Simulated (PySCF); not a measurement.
# C₅H₅NSi: core binding energies at several levels of theory, part 3 of 4

PySCF 2.14.0. Atoms count from 0.

## (7) Core holes by ΔSCF: HF, X2C

What the job is given:

```
{"job": {"kind": "xps", "xc": "HF"}, "charge": 0, "multiplicity": 1}
C     -0.558760     2.457704     1.005161
C     -0.474297     1.453886     0.321172
Si    -0.241835    -0.071046    -0.680046
C     -1.442508    -1.332031    -0.119723
C     -2.248899    -2.159606     0.259835
N      1.369222    -0.728528    -0.500229
C      2.276263    -0.250990     0.236177
H     -0.646440     3.345571     1.606591
H     -0.457715     0.233896    -2.117027
H     -2.961847    -2.893199     0.592925
H      3.268157    -0.738234     0.282112
H      2.158574     0.654582     0.868909
```

Level: delta-SCF UKS HF, pcX-2 on the ionised atom, pcseg-1 elsewhere, spin-free X2C.

What it wrote:

```text
ground state, core basis on atom 0 (C), 158 functions
  cycle   1  E = -536.01075728  |g| = 5.18e-01
  cycle   2  E = -536.09621059  |g| = 2.33e-01
  cycle   3  E = -536.10842601  |g| = 9.67e-02
  cycle   4  E = -536.11119844  |g| = 2.42e-02
  cycle   5  E = -536.11138714  |g| = 8.15e-03
  cycle   6  E = -536.11141112  |g| = 3.39e-03
  cycle   7  E = -536.11141823  |g| = 1.56e-03
  cycle   8  E = -536.11141979  |g| = 4.65e-04
  E(ground) = -536.11141979 Eh
hole in C 1s of atom 0
  cycle   1  E = -524.85235010  |g| = 1.49e+00
  cycle   2  E = -525.09187840  |g| = 9.72e-01
  cycle   3  E = -525.40320580  |g| = 2.15e-01
  cycle   4  E = -525.42352415  |g| = 5.98e-02
  cycle   5  E = -525.42621831  |g| = 2.97e-02
  cycle   6  E = -525.42783846  |g| = 2.68e-02
  cycle   7  E = -525.43047118  |g| = 2.43e-02
  cycle   8  E = -525.43606425  |g| = 1.93e-02
  cycle   9  E = -525.43905327  |g| = 1.08e-02
  cycle  10  E = -525.43910961  |g| = 4.84e-03
  cycle  11  E = -525.43919594  |g| = 1.04e-03
  cycle  12  E = -525.43919633  |g| = 8.87e-04
  cycle  13  E = -525.43919895  |g| = 4.59e-04
  E(ion) = -525.43919895 Eh   <S^2> = 1.2391   hole on atom = 1.000   binding energy = 290.406 eV
ground state, core basis on atom 1 (C), 158 functions
  cycle   1  E = -536.11334003  |g| = 2.76e-02
  cycle   2  E = -536.11341914  |g| = 9.22e-03
  cycle   3  E = -536.11343360  |g| = 5.99e-03
  cycle   4  E = -536.11344219  |g| = 4.82e-04
  E(ground) = -536.11344219 Eh
hole in C 1s of atom 1
  cycle   1  E = -524.87979744  |g| = 1.49e+00
  cycle   2  E = -525.09058420  |g| = 9.89e-01
  cycle   3  E = -525.42045488  |g| = 2.33e-01
  cycle   4  E = -525.44364494  |g| = 5.36e-02
  cycle   5  E = -525.44596077  |g| = 2.80e-02
  cycle   6  E = -525.44743738  |g| = 2.60e-02
  cycle   7  E = -525.44987195  |g| = 2.40e-02
  cycle   8  E = -525.45572846  |g| = 1.92e-02
  cycle   9  E = -525.45846882  |g| = 1.48e-02
  cycle  10  E = -525.45859300  |g| = 9.65e-03
  cycle  11  E = -525.45905041  |g| = 1.99e-03
  cycle  12  E = -525.45907061  |g| = 4.34e-04
  cycle  13  E = -525.45907019  |g| = 5.32e-04
  cycle  14  E = -525.45907121  |g| = 1.88e-04
  E(ion) = -525.45907121 Eh   <S^2> = 1.2445   hole on atom = 1.000   binding energy = 289.920 eV
ground state, core basis on atom 2 (Si), 169 functions
  cycle   1  E = -536.18322005  |g| = 7.57e-02
  cycle   2  E = -536.18352956  |g| = 1.06e-02
  cycle   3  E = -536.18354937  |g| = 6.13e-03
  cycle   4  E = -536.18355826  |g| = 1.44e-03
  cycle   5  E = -536.18355902  |g| = 4.92e-04
  E(ground) = -536.18355902 Eh
hole in Si 1s of atom 2
  cycle   1  E = -467.20164721  |g| = 4.32e+00
  cycle   2  E = -468.08465676  |g| = 1.05e+00
  cycle   3  E = -468.21779781  |g| = 2.56e-01
  cycle   4  E = -468.24436132  |g| = 1.11e-01
  cycle   5  E = -468.25079116  |g| = 1.32e-02
  cycle   6  E = -468.25092095  |g| = 4.75e-03
  cycle   7  E = -468.25095804  |g| = 2.06e-03
  cycle   8  E = -468.25096888  |g| = 1.26e-03
  cycle   9  E = -468.25097377  |g| = 1.02e-03
  cycle  10  E = -468.25097825  |g| = 8.94e-04
  cycle  11  E = -468.25098233  |g| = 8.29e-04
  cycle  12  E = -468.25098770  |g| = 7.79e-04
  cycle  13  E = -468.25099864  |g| = 6.87e-04
  cycle  14  E = -468.25101318  |g| = 5.59e-04
  cycle  15  E = -468.25102495  |g| = 4.23e-04
  E(ion) = -468.25102495 Eh   <S^2> = 0.7605   hole on atom = 1.000   binding energy = 1848.538 eV
hole in Si 2p of atom 2
  cycle   1  E = -531.91757039  |g| = 1.22e+00
  cycle   2  E = -532.15626627  |g| = 5.01e-01
  cycle   3  E = -532.22867918  |g| = 1.58e-01
  cycle   4  E = -532.24075786  |g| = 3.42e-02
  cycle   5  E = -532.24153231  |g| = 1.01e-02
  cycle   6  E = -532.24165075  |g| = 4.95e-03
  cycle   7  E = -532.24170697  |g| = 2.37e-03
  cycle   8  E = -532.24172165  |g| = 1.37e-03
  cycle   9  E = -532.24172645  |g| = 8.90e-04
  cycle  10  E = -532.24172927  |g| = 7.23e-04
  cycle  11  E = -532.24173175  |g| = 6.38e-04
  cycle  12  E = -532.24173509  |g| = 5.67e-04
  cycle  13  E = -532.24173931  |g| = 4.87e-04
  E(ion) = -532.24173931 Eh   <S^2> = 0.7611   hole on atom = 1.002   binding energy = 107.262 eV
  2p3/2 = 107.075 eV   2p1/2 = 107.670 eV
ground state, core basis on atom 5 (N), 158 functions
  cycle   1  E = -536.12455672  |g| = 3.30e-02
  cycle   2  E = -536.12469184  |g| = 6.72e-03
  cycle   3  E = -536.12470060  |g| = 4.27e-03
  cycle   4  E = -536.12470466  |g| = 6.97e-04
  cycle   5  E = -536.12470485  |g| = 2.86e-04
  E(ground) = -536.12470485 Eh
hole in N 1s of atom 5
  cycle   1  E = -520.56435365  |g| = 1.84e+00
  cycle   2  E = -520.92576636  |g| = 1.13e+00
  cycle   3  E = -521.27422312  |g| = 1.39e-01
  cycle   4  E = -521.28202162  |g| = 4.13e-02
  cycle   5  E = -521.28312125  |g| = 2.21e-02
  cycle   6  E = -521.28378251  |g| = 1.47e-02
  cycle   7  E = -521.28427175  |g| = 8.38e-03
  cycle   8  E = -521.28454378  |g| = 5.17e-03
  cycle   9  E = -521.28466086  |g| = 2.70e-03
  cycle  10  E = -521.28468724  |g| = 1.11e-03
  cycle  11  E = -521.28469131  |g| = 3.48e-04
  E(ion) = -521.28469131 Eh   <S^2> = 0.8202   hole on atom = 1.000   binding energy = 403.817 eV
ground state, core basis on atom 6 (C), 158 functions
  cycle   1  E = -536.11031746  |g| = 3.34e-02
  cycle   2  E = -536.11042957  |g| = 1.80e-02
  cycle   3  E = -536.11049372  |g| = 3.97e-03
  cycle   4  E = -536.11049761  |g| = 4.90e-04
  E(ground) = -536.11049761 Eh
hole in C 1s of atom 6
  cycle   1  E = -524.80336397  |g| = 1.48e+00
  cycle   2  E = -525.10054326  |g| = 8.90e-01
  cycle   3  E = -525.35199981  |g| = 1.73e-01
  cycle   4  E = -525.36557218  |g| = 6.43e-02
  cycle   5  E = -525.36822776  |g| = 2.92e-02
  cycle   6  E = -525.37021482  |g| = 2.45e-02
  cycle   7  E = -525.37176963  |g| = 2.17e-02
  cycle   8  E = -525.37390575  |g| = 2.03e-02
  cycle   9  E = -525.37857749  |g| = 1.32e-02
  cycle  10  E = -525.37979917  |g| = 5.47e-03
  cycle  11  E = -525.37974920  |g| = 3.98e-03
  cycle  12  E = -525.37982996  |g| = 1.51e-03
  cycle  13  E = -525.37983469  |g| = 6.13e-04
  cycle  14  E = -525.37983415  |g| = 6.82e-04
  cycle  15  E = -525.37983651  |g| = 1.37e-04
  E(ion) = -525.37983651 Eh   <S^2> = 1.1501   hole on atom = 1.000   binding energy = 291.996 eV
```

Run time: 43 s. Hardware: 1 thread of Arm Neoverse V1, shared host; peak memory 0.7 GiB.

The holes in one table. −ε is the ground-state orbital energy:

| hole | stands for | environment | ΔSCF (eV; 2p as the shell's mean) | −ε (eV) | ⟨S²⟩ |
| --- | --- | --- | --- | --- | --- |
| C1s on C0 | C0, C4 | terminal alkyne carbon | 290.41 (doubtful) | 306.4 | 1.239 |
| C1s on C1 | C1, C3 | alkyne carbon | 289.92 (doubtful) | 305.7 | 1.244 |
| Si1s on Si2 | Si2 | silicon bonded to 2 C, N, H | 1848.54 | 1877.1 | 0.760 |
| Si2p on Si2 | Si2 | silicon bonded to 2 C, N, H | 107.27 | 116.1 | 0.761 |
| N1s on N5 | N5 | imine nitrogen | 403.82 | 423.4 | 0.820 |
| C1s on C6 | C6 | C=N carbon | 292.00 (doubtful) | 307.7 | 1.150 |

Each hole run stands for the others of its class of like atoms.

Doubtful: the ion did not converge, its hole moved, or its ⟨S²⟩ is well above 0.75.

With the spin-orbit splitting: Si2 2p3/2 107.08, 2p1/2 107.67 eV. The table gives each 2p level as the mean over the whole 2p shell (two parts 2p3/2, one part 2p1/2), which differs a little from the single hole in the log.

## (8) X-ray photoelectron lines: SCAN, X2C

The job, as its differences from that of step 7:

```diff
@@ -1,2 +1,2 @@
-{"job": {"kind": "xps", "xc": "HF"}, "charge": 0, "multiplicity": 1}
+{"job": {"kind": "xps", "basis": "pcX-1"}, "charge": 0, "multiplicity": 1}
 C     -0.558760     2.457704     1.005161
```

Method: delta-SCF UKS SCAN, pcX-1 on the ionised atom, pcseg-1 elsewhere, spin-free X2C.

What it wrote:

```text
ground state, core basis on atom 0 (C), 137 functions
  cycle   1  E = -538.00853318  |g| = 6.18e-01
  cycle   2  E = -537.83270830  |g| = 1.00e+00
  cycle   3  E = -538.06381362  |g| = 4.06e-01
  cycle   4  E = -538.10748318  |g| = 7.75e-02
  cycle   5  E = -538.10825599  |g| = 5.53e-02
  cycle   6  E = -538.10905371  |g| = 7.26e-03
  cycle   7  E = -538.10906688  |g| = 3.93e-03
  cycle   8  E = -538.10906708  |g| = 3.07e-03
  cycle   9  E = -538.10906921  |g| = 5.26e-04
  cycle  10  E = -538.10906895  |g| = 1.50e-04
  E(ground) = -538.15318202 Eh
hole in C 1s of atom 0
  cycle   1  E = -526.84922979  |g| = 1.50e+00
  cycle   2  E = -521.98261134  |g| = 2.79e+00
  cycle   3  E = -526.73207063  |g| = 1.06e+00
  cycle   4  E = -527.09182519  |g| = 8.28e-01
  cycle   5  E = -527.36979705  |g| = 3.25e-01
  cycle   6  E = -527.41793939  |g| = 1.37e-01
  cycle   7  E = -527.42567621  |g| = 7.30e-02
  cycle   8  E = -527.42857524  |g| = 2.24e-02
  cycle   9  E = -527.42904476  |g| = 9.50e-03
  cycle  10  E = -527.42918533  |g| = 7.57e-03
  cycle  11  E = -527.42930304  |g| = 4.57e-03
  cycle  12  E = -527.42932561  |g| = 4.23e-03
  cycle  13  E = -527.42933726  |g| = 1.19e-03
  cycle  14  E = -527.42933942  |g| = 3.66e-04
  E(ion) = -527.47240676 Eh   <S^2> = 0.8457   hole on atom = 1.000   binding energy = 290.639 eV
ground state, core basis on atom 1 (C), 137 functions
  cycle   1  E = -538.10664464  |g| = 6.62e-02
  cycle   2  E = -538.09837137  |g| = 1.87e-01
  cycle   3  E = -538.10762530  |g| = 1.42e-02
  cycle   4  E = -538.10763996  |g| = 1.30e-02
  cycle   5  E = -538.10768365  |g| = 2.22e-03
  cycle   6  E = -538.10768515  |g| = 6.25e-04
  cycle   7  E = -538.10768603  |g| = 3.58e-04
  E(ground) = -538.15191860 Eh
hole in C 1s of atom 1
  cycle   1  E = -526.86432139  |g| = 1.51e+00
  cycle   2  E = -521.81412982  |g| = 2.72e+00
  cycle   3  E = -526.24197012  |g| = 1.30e+00
  cycle   4  E = -527.35833157  |g| = 3.93e-01
  cycle   5  E = -527.34982256  |g| = 4.16e-01
  cycle   6  E = -527.42704108  |g| = 1.36e-01
  cycle   7  E = -527.43638181  |g| = 5.39e-02
  cycle   8  E = -527.43808196  |g| = 2.17e-02
  cycle   9  E = -527.43842292  |g| = 1.38e-02
  cycle  10  E = -527.43874311  |g| = 8.49e-03
  cycle  11  E = -527.43888011  |g| = 6.14e-03
  cycle  12  E = -527.43894489  |g| = 3.03e-03
  cycle  13  E = -527.43895866  |g| = 9.54e-04
  cycle  14  E = -527.43895973  |g| = 4.33e-04
  E(ion) = -527.48171225 Eh   <S^2> = 0.8614   hole on atom = 1.000   binding energy = 290.351 eV
ground state, core basis on atom 2 (Si), 149 functions
  cycle   1  E = -538.20525775  |g| = 1.84e-01
  cycle   2  E = -538.20214466  |g| = 1.18e-01
  cycle   3  E = -538.19485969  |g| = 1.99e-01
  cycle   4  E = -538.20569278  |g| = 2.10e-02
  cycle   5  E = -538.20575151  |g| = 1.46e-02
  cycle   6  E = -538.20581041  |g| = 1.91e-03
  cycle   7  E = -538.20580940  |g| = 3.57e-04
  E(ground) = -538.20702173 Eh
hole in Si 1s of atom 2
  cycle   1  E = -469.24175321  |g| = 4.35e+00
  cycle   2  E = -468.66645037  |g| = 2.38e+00
  cycle   3  E = -468.10675164  |g| = 1.87e+00
  cycle   4  E = -469.99618460  |g| = 7.59e-01
  cycle   5  E = -470.26422065  |g| = 2.50e-01
  cycle   6  E = -470.29554666  |g| = 7.03e-02
  cycle   7  E = -470.29758095  |g| = 3.69e-02
  cycle   8  E = -470.29813892  |g| = 1.85e-02
  cycle   9  E = -470.29829613  |g| = 5.66e-03
  cycle  10  E = -470.29831255  |g| = 2.61e-03
  cycle  11  E = -470.29831573  |g| = 1.41e-03
  cycle  12  E = -470.29831723  |g| = 3.49e-04
  E(ion) = -470.30910466 Eh   <S^2> = 0.7522   hole on atom = 1.000   binding energy = 1847.596 eV
hole in Si 2p of atom 2
  cycle   1  E = -533.90241390  |g| = 1.24e+00
  cycle   2  E = -533.17643796  |g| = 1.49e+00
  cycle   3  E = -533.64146440  |g| = 1.01e+00
  cycle   4  E = -534.20155426  |g| = 2.33e-01
  cycle   5  E = -534.22512027  |g| = 8.86e-02
  cycle   6  E = -534.22916413  |g| = 2.50e-02
  cycle   7  E = -534.22944716  |g| = 1.33e-02
  cycle   8  E = -534.22952542  |g| = 5.29e-03
  cycle   9  E = -534.22953721  |g| = 2.30e-03
  cycle  10  E = -534.22953911  |g| = 1.06e-03
  cycle  11  E = -534.22953988  |g| = 4.23e-04
  E(ion) = -534.24237177 Eh   <S^2> = 0.7517   hole on atom = 1.003   binding energy = 107.884 eV
  2p3/2 = 107.700 eV   2p1/2 = 108.322 eV
ground state, core basis on atom 5 (N), 137 functions
  cycle   1  E = -538.10735338  |g| = 5.01e-02
  cycle   2  E = -538.10564374  |g| = 9.69e-02
  cycle   3  E = -538.10770207  |g| = 2.40e-02
  cycle   4  E = -538.10781837  |g| = 1.19e-02
  cycle   5  E = -538.10784952  |g| = 5.60e-03
  cycle   6  E = -538.10785850  |g| = 7.94e-04
  cycle   7  E = -538.10785720  |g| = 2.62e-04
  E(ground) = -538.14990667 Eh
hole in N 1s of atom 5
  cycle   1  E = -522.52665422  |g| = 1.86e+00
  cycle   2  E = -520.23240786  |g| = 2.46e+00
  cycle   3  E = -522.75675041  |g| = 8.75e-01
  cycle   4  E = -523.09249358  |g| = 5.40e-01
  cycle   5  E = -523.11115432  |g| = 4.78e-01
  cycle   6  E = -523.23528386  |g| = 1.22e-01
  cycle   7  E = -523.24177933  |g| = 2.66e-02
  cycle   8  E = -523.24217816  |g| = 7.31e-03
  cycle   9  E = -523.24219724  |g| = 6.76e-03
  cycle  10  E = -523.24221777  |g| = 4.09e-03
  cycle  11  E = -523.24222886  |g| = 1.06e-03
  cycle  12  E = -523.24223121  |g| = 5.75e-04
  cycle  13  E = -523.24223134  |g| = 2.93e-04
  E(ion) = -523.28393964 Eh   <S^2> = 0.7817   hole on atom = 1.000   binding energy = 404.524 eV
ground state, core basis on atom 6 (C), 137 functions
  cycle   1  E = -538.10558353  |g| = 5.80e-02
  cycle   2  E = -538.10167786  |g| = 1.40e-01
  cycle   3  E = -538.10627846  |g| = 1.22e-02
  cycle   4  E = -538.10627831  |g| = 1.24e-02
  cycle   5  E = -538.10631898  |g| = 3.96e-03
  cycle   6  E = -538.10632152  |g| = 4.02e-04
  E(ground) = -538.14982638 Eh
hole in C 1s of atom 6
  cycle   1  E = -526.79842826  |g| = 1.49e+00
  cycle   2  E = -524.57445279  |g| = 2.23e+00
  cycle   3  E = -526.03481548  |g| = 1.41e+00
  cycle   4  E = -527.27592758  |g| = 4.46e-01
  cycle   5  E = -527.27030103  |g| = 4.47e-01
  cycle   6  E = -527.35160372  |g| = 1.78e-01
  cycle   7  E = -527.36803116  |g| = 5.02e-02
  cycle   8  E = -527.36939454  |g| = 1.52e-02
  cycle   9  E = -527.36958874  |g| = 1.00e-02
  cycle  10  E = -527.36968702  |g| = 8.63e-03
  cycle  11  E = -527.36975569  |g| = 4.75e-03
  cycle  12  E = -527.36983934  |g| = 2.67e-03
  cycle  13  E = -527.36986461  |g| = 1.53e-03
  cycle  14  E = -527.36987009  |g| = 7.21e-04
  cycle  15  E = -527.36987074  |g| = 3.68e-04
  E(ion) = -527.41224534 Eh   <S^2> = 0.8414   hole on atom = 1.000   binding energy = 292.184 eV
```

Run time: 42 s. Hardware: 1 thread of Arm Neoverse V1, shared host; peak memory 0.52 GiB.

Binding energies by hole, beside the orbital energy of the ground state; the difference holds orbital relaxation and, for a density functional, its self-interaction error:

| hole | stands for | environment | ΔSCF (eV; 2p as the shell's mean) | −ε (eV) | ⟨S²⟩ |
| --- | --- | --- | --- | --- | --- |
| C1s on C0 | C0, C4 | terminal alkyne carbon | 290.64 | 274.0 | 0.846 |
| C1s on C1 | C1, C3 | alkyne carbon | 290.35 (doubtful) | 273.6 | 0.861 |
| Si1s on Si2 | Si2 | silicon bonded to 2 C, N, H | 1847.60 | 1794.4 | 0.752 |
| Si2p on Si2 | Si2 | silicon bonded to 2 C, N, H | 107.91 | 97.2 | 0.752 |
| N1s on N5 | N5 | imine nitrogen | 404.52 | 385.8 | 0.782 |
| C1s on C6 | C6 | C=N carbon | 292.18 | 275.3 | 0.841 |

Each hole run stands for the others of its class of like atoms.

Doubtful: the ion did not converge, its hole moved, or its ⟨S²⟩ is well above 0.75. Rows just under that mark are hardly safer.

With the spin-orbit splitting: Si2 2p3/2 107.70, 2p1/2 108.32 eV. The table gives each 2p level as the mean over the whole 2p shell (two parts 2p3/2, one part 2p1/2), which differs a little from the single hole in the log.

[end of part 3 of 4]
